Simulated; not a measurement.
# BClH3NSi: shift of H7 from Si3 to N2

Wanted: the energy profile along the shift of H7 from Si3 to N2, from relaxed end points and a band of images. SMILES of the start: BN=[SiH]Cl.

Method: RKS B3LYP-D4/def2-SVP.

## Step 1: The structure to begin with

Bond lengths: B1–N2 1.378 Å, N2–Si3 1.602 Å, Si3–Cl4 1.999 Å, B1–H5 1.176 Å, B1–H6 1.175 Å, Si3–H7 1.445 Å. Angles: B1–N2–Si3 174.7°, N2–B1–H5 119.3°, N2–B1–H6 119.6°, H5–B1–H6 121.1°, N2–Si3–Cl4 124.0°, N2–Si3–H7 125.7°, Cl4–Si3–H7 110.3°.

Coordinates:

```xyz
7

B    -0.7533    1.3747    0.2699
N    -0.0440    0.2110    0.0633
Si    0.6683   -1.2131   -0.1139
Cl    1.2442   -1.9625   -1.8750
H    -1.9284    1.3440    0.2497
H    -0.1758    2.3807    0.4539
H     0.9890   -2.1349    0.9520
```

## Step 2: End point A

Input file input.yaml:

```yaml
crystal:
  periodic: [false, false, false]
  atoms:
    - { symbol: B, position_ang: [-0.75335, 1.3747, 0.2699] }
    - { symbol: "N", position_ang: [-0.04395, 0.21097, 0.06331] }
    - { symbol: Si, position_ang: [0.66833, -1.21309, -0.1139] }
    - { symbol: Cl, position_ang: [1.24415, -1.96247, -1.87497] }
    - { symbol: H, position_ang: [-1.92839, 1.34403, 0.24972] }
    - { symbol: H, position_ang: [-0.17581, 2.38074, 0.45393] }
    - { symbol: H, position_ang: [0.98902, -2.13488, 0.95199] }
basis:
  gaussian: { orbitals: def2-SVP }
hamiltonian:
  xc: b3lyp
  dispersion: d4
relax:
  f_tol: 0.02
  max_steps: 50
output:
  orbitals: {}
```

On the command line:

```sh
$ dft run input.yaml --threads 1 --pin off --max-ram 2048MiB --backend cpu --events-out ev --progress --plain --runs-dir out
```

Standard output, cut to the lines that bear on the results:

```text
Warning: RAYON_NUM_THREADS=1 ignored (pool sized by the plan → 1); use --threads N
[...]
Functional definition: B3LYP
[...]
828 factors; integrals over basis functions are off by at most 4.1e-4 eV
[...]
mean field -22609.31487137 eV, -830.8769963789 hartree, gradient 2.1e-5 eV, S^2 0.000000; 0 other end points of the search recorded, 0 dependent functions left out
[...]
reference -22609.31512199 eV, -830.8770055890 hartree; 23, 23 occupied and 56, 56 virtual orbitals, 828 factors
relax step   1: F+E_penalty+E_count = -22609.57303133 eV  Δ(F+E_penalty+E_count) = +0.000e0 eV  max|allowed force component| = 1.675e0 eV/Å  Δτ_max = 0.0000 Å  (27 SCF iters, accepted)
[...]
Total energy: -22609.66214827 eV, -830.8897585694 hartree
Atom 0 at    -0.756428     1.358269     0.260718 Å, force    -0.000769     0.001406     0.001281 eV/Å
Atom 1 at    -0.095445     0.154707     0.119427 Å, force     0.004426    -0.002502    -0.001063 eV/Å
Atom 2 at     0.661193    -1.213137    -0.093507 Å, force    -0.005581    -0.001194     0.002331 eV/Å
Atom 3 at     1.243285    -1.933745    -1.918216 Å, force     0.005418     0.004245     0.002387 eV/Å
Atom 4 at    -1.968493     1.400026     0.209024 Å, force     0.001666    -0.000293     0.007473 eV/Å
Atom 5 at    -0.130342     2.381361     0.447394 Å, force    -0.001524     0.000049    -0.009034 eV/Å
Atom 6 at     1.046229    -2.147481     0.975140 Å, force    -0.003635    -0.001711    -0.003375 eV/Å
Dipole moment:     0.270747    -0.518483     0.072551 e Å
```

Run time: 23 s. Hardware: 1 thread of an Arm CPU, shared host; peak memory 0.15 GiB.

Step by step:

| step | energy from step 1 (eV) | largest force component (eV/Å) |
| --- | --- | --- |
| 1 | 0.0000 | 1.6754 |
| 2 | -0.0755 | 0.6015 |
| 3 | -0.0783 | 0.3765 |
| 4 | -0.0881 | 0.0705 |
| 5x | -0.0878 | 0.0899 |
| 6 | -0.0887 | 0.0341 |
| 7 | -0.0887 | 0.0388 |
| 8 | -0.0889 | 0.0090 |

Step 1 is the start. 1 step was tried and not accepted (marked x).

After: Bond lengths: B1–N2 1.380 Å, N2–Si3 1.578 Å, Si3–Cl4 2.046 Å, B1–H5 1.214 Å, B1–H6 1.214 Å, Si3–H7 1.471 Å. Angles: B1–N2–Si3 178.1°, N2–B1–H5 120.2°, N2–B1–H6 120.2°, H5–B1–H6 119.5°, N2–Si3–Cl4 124.2°, N2–Si3–H7 125.3°, Cl4–Si3–H7 110.5°.

## Step 3: Relaxing end B

The second end starts from a geometry with the move made by hand.

input.yaml, as its differences from that of step 2:

```diff
@@ -9,3 +9,3 @@
     - { symbol: H, position_ang: [-0.17581, 2.38074, 0.45393] }
-    - { symbol: H, position_ang: [0.98902, -2.13488, 0.95199] }
+    - { symbol: H, position_ang: [0.95693, 0.26747, -0.21354] }
 basis:
@@ -18,3 +18 @@
   max_steps: 50
-output:
-  orbitals: {}
```

On the command line:

```sh
$ dft run input.yaml --threads 1 --pin off --max-ram 2048MiB --backend cpu --events-out ev --progress --plain --runs-dir out
```

Standard output:

```text
Warning: RAYON_NUM_THREADS=1 ignored (pool sized by the plan → 1); use --threads N
The last accepted step is kept in <dir> (removed where the run ends without a failure and the disk answers)
Engine: dft, aarch64-unknown-linux-gnu
[... 1 set-up line as earlier in the session ...]
  parameter a0 = 0.2
  parameter ax = 0.72
  parameter ac = 0.81
  exchange = (1 - a0 - ax)*slater_x + ax*b88_x + a0*exact_x
  correlation = (1 - ac)*vwn_rpa_c + ac*lyp_c
830 factors; integrals over basis functions are off by at most 5.5e-4 eV
mean field evaluation 1: about -22601.3345 eV, gradient 5.3e1 eV
mean field evaluation 2: about -22588.2071 eV, gradient 8.9e1 eV
mean field evaluation 4: about -22607.3312 eV, gradient 4.1e0 eV
mean field evaluation 8: about -22607.3918 eV, gradient 5.2e-2 eV
mean field evaluation 16: about -22607.3918 eV, gradient 2.5e-5 eV
mean field -22607.39181367 eV, -830.8063253117 hartree, gradient 2.5e-5 eV, S^2 0.000000; 0 other end points of the search recorded, 0 dependent functions left out
the calculation of the forces begins
reference -22607.39205546 eV, -830.8063341976 hartree; 23, 23 occupied and 56, 56 virtual orbitals, 830 factors
relax step   1: F+E_penalty+E_count = -22607.64770759 eV  Δ(F+E_penalty+E_count) = +0.000e0 eV  max|allowed force component| = 7.291e0 eV/Å  Δτ_max = 0.0000 Å  (27 SCF iters, accepted)
these checks for a lower state are left out or cut short: starts, cluster_reference, orbital_swaps, neighbouring_geometries, increment
830 factors; integrals over basis functions are off by at most 7.8e-4 eV
mean field -22608.58591229 eV, -830.8502076265 hartree, gradient 1.6e-5 eV, S^2 0.000000; 0 other end points of the search recorded, 0 dependent functions left out
the calculation of the forces begins
reference -22608.58615310 eV, -830.8502164762 hartree; 23, 23 occupied and 56, 56 virtual orbitals, 830 factors
relax step   2: F+E_penalty+E_count = -22608.84201200 eV  Δ(F+E_penalty+E_count) = -1.194e0 eV  max|allowed force component| = 3.951e0 eV/Å  Δτ_max = 0.1969 Å  (29 SCF iters, accepted)
these checks for a lower state are left out or cut short: starts, cluster_reference, orbital_swaps, neighbouring_geometries, increment
830 factors; integrals over basis functions are off by at most 9.0e-4 eV
mean field -22609.05085991 eV, -830.8672941365 hartree, gradient 2.3e-5 eV, S^2 0.000000; 0 other end points of the search recorded, 0 dependent functions left out
the calculation of the forces begins
reference -22609.05109894 eV, -830.8673029210 hartree; 23, 23 occupied and 56, 56 virtual orbitals, 830 factors
relax step   3: F+E_penalty+E_count = -22609.30965552 eV  Δ(F+E_penalty+E_count) = -4.676e-1 eV  max|allowed force component| = 1.910e0 eV/Å  Δτ_max = 0.1455 Å  (30 SCF iters, accepted)
these checks for a lower state are left out or cut short: starts, cluster_reference, orbital_swaps, neighbouring_geometries, increment
830 factors; integrals over basis functions are off by at most 8.0e-4 eV
mean field evaluation 32: about -22609.3786 eV, gradient 5.3e-1 eV
mean field -22609.39742145 eV, -830.8800300384 hartree, gradient 9.1e-6 eV, S^2 0.000000; 0 other end points of the search recorded, 0 dependent functions left out
the calculation of the forces begins
reference -22609.39766207 eV, -830.8800388808 hartree; 23, 23 occupied and 56, 56 virtual orbitals, 830 factors
relax step   4: F+E_penalty+E_count = -22609.65794883 eV  Δ(F+E_penalty+E_count) = -3.483e-1 eV  max|allowed force component| = 1.950e0 eV/Å  Δτ_max = 0.1341 Å  (30 SCF iters, accepted)
these checks for a lower state are left out or cut short: starts, cluster_reference, orbital_swaps, neighbouring_geometries, increment
830 factors; integrals over basis functions are off by at most 6.0e-4 eV
mean field -22609.66917365 eV, -830.8900167475 hartree, gradient 1.4e-5 eV, S^2 0.000000; 0 other end points of the search recorded, 0 dependent functions left out
the calculation of the forces begins
reference -22609.66941435 eV, -830.8900255930 hartree; 23, 23 occupied and 56, 56 virtual orbitals, 830 factors
relax step   5: F+E_penalty+E_count = -22609.93323689 eV  Δ(F+E_penalty+E_count) = -2.753e-1 eV  max|allowed force component| = 5.918e-1 eV/Å  Δτ_max = 0.2000 Å  (35 SCF iters, accepted)
these checks for a lower state are left out or cut short: starts, cluster_reference, orbital_swaps, neighbouring_geometries, increment
830 factors; integrals over basis functions are off by at most 5.4e-4 eV
mean field -22609.80770853 eV, -830.8951078102 hartree, gradient 1.3e-5 eV, S^2 0.000000; 0 other end points of the search recorded, 0 dependent functions left out
the calculation of the forces begins
reference -22609.80795030 eV, -830.8951166951 hartree; 23, 23 occupied and 56, 56 virtual orbitals, 830 factors
relax step   6: F+E_penalty+E_count = -22610.07518786 eV  Δ(F+E_penalty+E_count) = -1.420e-1 eV  max|allowed force component| = 9.385e-1 eV/Å  Δτ_max = 0.1925 Å  (34 SCF iters, accepted)
these checks for a lower state are left out or cut short: starts, cluster_reference, orbital_swaps, neighbouring_geometries, increment
831 factors; integrals over basis functions are off by at most 5.4e-4 eV
mean field -22609.92422963 eV, -830.8993898819 hartree, gradient 9.9e-6 eV, S^2 0.000000; 0 other end points of the search recorded, 0 dependent functions left out
the calculation of the forces begins
reference -22609.92447360 eV, -830.8993988477 hartree; 23, 23 occupied and 56, 56 virtual orbitals, 831 factors
relax step   7: F+E_penalty+E_count = -22610.19267200 eV  Δ(F+E_penalty+E_count) = -1.175e-1 eV  max|allowed force component| = 1.158e0 eV/Å  Δτ_max = 0.1949 Å  (30 SCF iters, accepted)
these checks for a lower state are left out or cut short: starts, cluster_reference, orbital_swaps, neighbouring_geometries, increment
831 factors; integrals over basis functions are off by at most 5.3e-4 eV
mean field evaluation 64: about -22610.0447 eV, gradient 5.0e-3 eV
mean field -22610.04465581 eV, -830.9038154624 hartree, gradient 7.5e-6 eV, S^2 0.000000; 0 other end points of the search recorded, 0 dependent functions left out
the calculation of the forces begins
reference -22610.04489802 eV, -830.9038243633 hartree; 23, 23 occupied and 56, 56 virtual orbitals, 831 factors
relax step   8: F+E_penalty+E_count = -22610.31479791 eV  Δ(F+E_penalty+E_count) = -1.221e-1 eV  max|allowed force component| = 1.037e0 eV/Å  Δτ_max = 0.1998 Å  (30 SCF iters, accepted)
these checks for a lower state are left out or cut short: starts, cluster_reference, orbital_swaps, neighbouring_geometries, increment
831 factors; integrals over basis functions are off by at most 5.4e-4 eV
mean field -22610.12331795 eV, -830.9067062426 hartree, gradient 6.3e-6 eV, S^2 0.000000; 0 other end points of the search recorded, 0 dependent functions left out
the calculation of the forces begins
reference -22610.12355801 eV, -830.9067150647 hartree; 23, 23 occupied and 56, 56 virtual orbitals, 831 factors
relax step   9: F+E_penalty+E_count = -22610.39075777 eV  Δ(F+E_penalty+E_count) = -7.596e-2 eV  max|allowed force component| = 6.937e-1 eV/Å  Δτ_max = 0.1949 Å  (30 SCF iters, accepted)
these checks for a lower state are left out or cut short: starts, cluster_reference, orbital_swaps, neighbouring_geometries, increment
831 factors; integrals over basis functions are off by at most 5.4e-4 eV
mean field -22610.17891651 eV, -830.9087494521 hartree, gradient 1.3e-5 eV, S^2 0.000000; 0 other end points of the search recorded, 0 dependent functions left out
the calculation of the forces begins
reference -22610.17915453 eV, -830.9087581990 hartree; 23, 23 occupied and 56, 56 virtual orbitals, 831 factors
relax step  10: F+E_penalty+E_count = -22610.44876144 eV  Δ(F+E_penalty+E_count) = -5.800e-2 eV  max|allowed force component| = 8.825e-1 eV/Å  Δτ_max = 0.1910 Å  (30 SCF iters, accepted)
these checks for a lower state are left out or cut short: starts, cluster_reference, orbital_swaps, neighbouring_geometries, increment
831 factors; integrals over basis functions are off by at most 5.2e-4 eV
mean field -22610.23796941 eV, -830.9109196061 hartree, gradient 1.5e-5 eV, S^2 0.000000; 0 other end points of the search recorded, 0 dependent functions left out
the calculation of the forces begins
reference -22610.23820906 eV, -830.9109284131 hartree; 23, 23 occupied and 56, 56 virtual orbitals, 831 factors
relax step  11: F+E_penalty+E_count = -22610.50760286 eV  Δ(F+E_penalty+E_count) = -5.884e-2 eV  max|allowed force component| = 3.319e-1 eV/Å  Δτ_max = 0.1993 Å  (29 SCF iters, accepted)
these checks for a lower state are left out or cut short: starts, cluster_reference, orbital_swaps, neighbouring_geometries, increment
832 factors; integrals over basis functions are off by at most 5.6e-4 eV
mean field -22610.25037042 eV, -830.9113753348 hartree, gradient 1.8e-5 eV, S^2 0.000000; 0 other end points of the search recorded, 0 dependent functions left out
the calculation of the forces begins
reference -22610.25061081 eV, -830.9113841688 hartree; 23, 23 occupied and 56, 56 virtual orbitals, 832 factors
relax step  12: F+E_penalty+E_count = -22610.51841478 eV  Δ(F+E_penalty+E_count) = -1.081e-2 eV  max|allowed force component| = 3.878e-1 eV/Å  Δτ_max = 0.1081 Å  (28 SCF iters, accepted)
these checks for a lower state are left out or cut short: starts, cluster_reference, orbital_swaps, neighbouring_geometries, increment
832 factors; integrals over basis functions are off by at most 5.2e-4 eV
mean field evaluation 96: about -22610.0062 eV, gradient 7.2e0 eV
mean field -22610.25705188 eV, -830.9116208740 hartree, gradient 2.5e-5 eV, S^2 0.000000; 0 other end points of the search recorded, 0 dependent functions left out
the calculation of the forces begins
reference -22610.25729012 eV, -830.9116296292 hartree; 23, 23 occupied and 56, 56 virtual orbitals, 832 factors
relax step  13: F+E_penalty+E_count = -22610.52620907 eV  Δ(F+E_penalty+E_count) = -7.794e-3 eV  max|allowed force component| = 1.564e-1 eV/Å  Δτ_max = 0.1530 Å  (29 SCF iters, accepted)
these checks for a lower state are left out or cut short: starts, cluster_reference, orbital_swaps, neighbouring_geometries, increment
832 factors; integrals over basis functions are off by at most 5.3e-4 eV
mean field -22610.26493163 eV, -830.9119104493 hartree, gradient 9.6e-6 eV, S^2 0.000000; 0 other end points of the search recorded, 0 dependent functions left out
the calculation of the forces begins
reference -22610.26517117 eV, -830.9119192522 hartree; 23, 23 occupied and 56, 56 virtual orbitals, 832 factors
relax step  14: F+E_penalty+E_count = -22610.53376076 eV  Δ(F+E_penalty+E_count) = -7.552e-3 eV  max|allowed force component| = 2.613e-2 eV/Å  Δτ_max = 0.0728 Å  (29 SCF iters, accepted)
these checks for a lower state are left out or cut short: starts, cluster_reference, orbital_swaps, neighbouring_geometries, increment
832 factors; integrals over basis functions are off by at most 5.3e-4 eV
mean field -22610.26505594 eV, -830.9119150175 hartree, gradient 1.3e-5 eV, S^2 0.000000; 0 other end points of the search recorded, 0 dependent functions left out
the calculation of the forces begins
reference -22610.26529538 eV, -830.9119238168 hartree; 23, 23 occupied and 56, 56 virtual orbitals, 832 factors
relax step  15: F+E_penalty+E_count = -22610.53401627 eV  Δ(F+E_penalty+E_count) = -2.555e-4 eV  max|allowed force component| = 1.547e-2 eV/Å  Δτ_max = 0.0157 Å  (29 SCF iters, accepted)
832 factors; integrals over basis functions are off by at most 5.3e-4 eV
mean field evaluation 128: about -22610.2651 eV, gradient 4.5e-3 eV
mean field -22610.26505594 eV, -830.9119150175 hartree, gradient 1.3e-5 eV, S^2 0.000000; 1 other end points of the search recorded, 0 dependent functions left out
the calculation of the forces begins
reference -22610.26529538 eV, -830.9119238168 hartree; 23, 23 occupied and 56, 56 virtual orbitals, 832 factors
Total energy: -22610.53425571 eV, -830.9218079268 hartree
Atom 0 at    -0.654072     1.309535     0.326889 Å, force    -0.000269    -0.005961    -0.002305 eV/Å
Atom 1 at     0.232486     0.361489    -0.240655 Å, force     0.009134     0.015465     0.002795 eV/Å
Atom 2 at    -0.280682    -1.292747    -0.565004 Å, force    -0.003486    -0.011590    -0.000924 eV/Å
Atom 3 at     1.551331    -2.024527    -1.357500 Å, force     0.000566     0.000725    -0.001820 eV/Å
Atom 4 at    -1.780679     0.955791     0.582960 Å, force    -0.001645     0.004904     0.001471 eV/Å
Atom 5 at    -0.285917     2.436676     0.545730 Å, force    -0.001706     0.000042    -0.000210 eV/Å
Atom 6 at     1.185442     0.656134    -0.457969 Å, force    -0.002595    -0.003585     0.000994 eV/Å
Dipole moment:     0.066842     0.149630     0.021327 e Å
```

Wall time 41 s (1 thread of an Arm CPU, shared host); peak memory 0.26 GiB.

The steps of the relaxation:

| step | energy from step 1 (eV) | largest force component (eV/Å) |
| --- | --- | --- |
| 1 | 0.0000 | 7.2910 |
| 2 | -1.1943 | 3.9510 |
| 3 | -1.6619 | 1.9101 |
| 4 | -2.0102 | 1.9496 |
| 5 | -2.2855 | 0.5918 |
| 6 | -2.4275 | 0.9385 |
| 7 | -2.5450 | 1.1576 |
| 8 | -2.6671 | 1.0367 |
| 9 | -2.7431 | 0.6937 |
| 10 | -2.8011 | 0.8825 |
| 11 | -2.8599 | 0.3319 |
| 12 | -2.8707 | 0.3878 |
| 13 | -2.8785 | 0.1564 |
| 14 | -2.8861 | 0.0261 |
| 15 | -2.8863 | 0.0155 |

Step 1 is the start.

After: Bond lengths: B1–N2 1.417 Å, N2–Si3 1.762 Å, Si3–Cl4 2.126 Å, B1–H5 1.208 Å, B1–H6 1.206 Å, N2–H7 1.021 Å. Angles: B1–N2–Si3 121.3°, B1–N2–H7 118.4°, Si3–N2–H7 120.2°, N2–B1–H5 118.2°, N2–B1–H6 120.5°, H5–B1–H6 121.3°, N2–Si3–Cl4 98.1°.

Pairs that crossed the distance rule for bonds on the way: moved apart Si3–H7.

(Continued in part 2 of 3.)
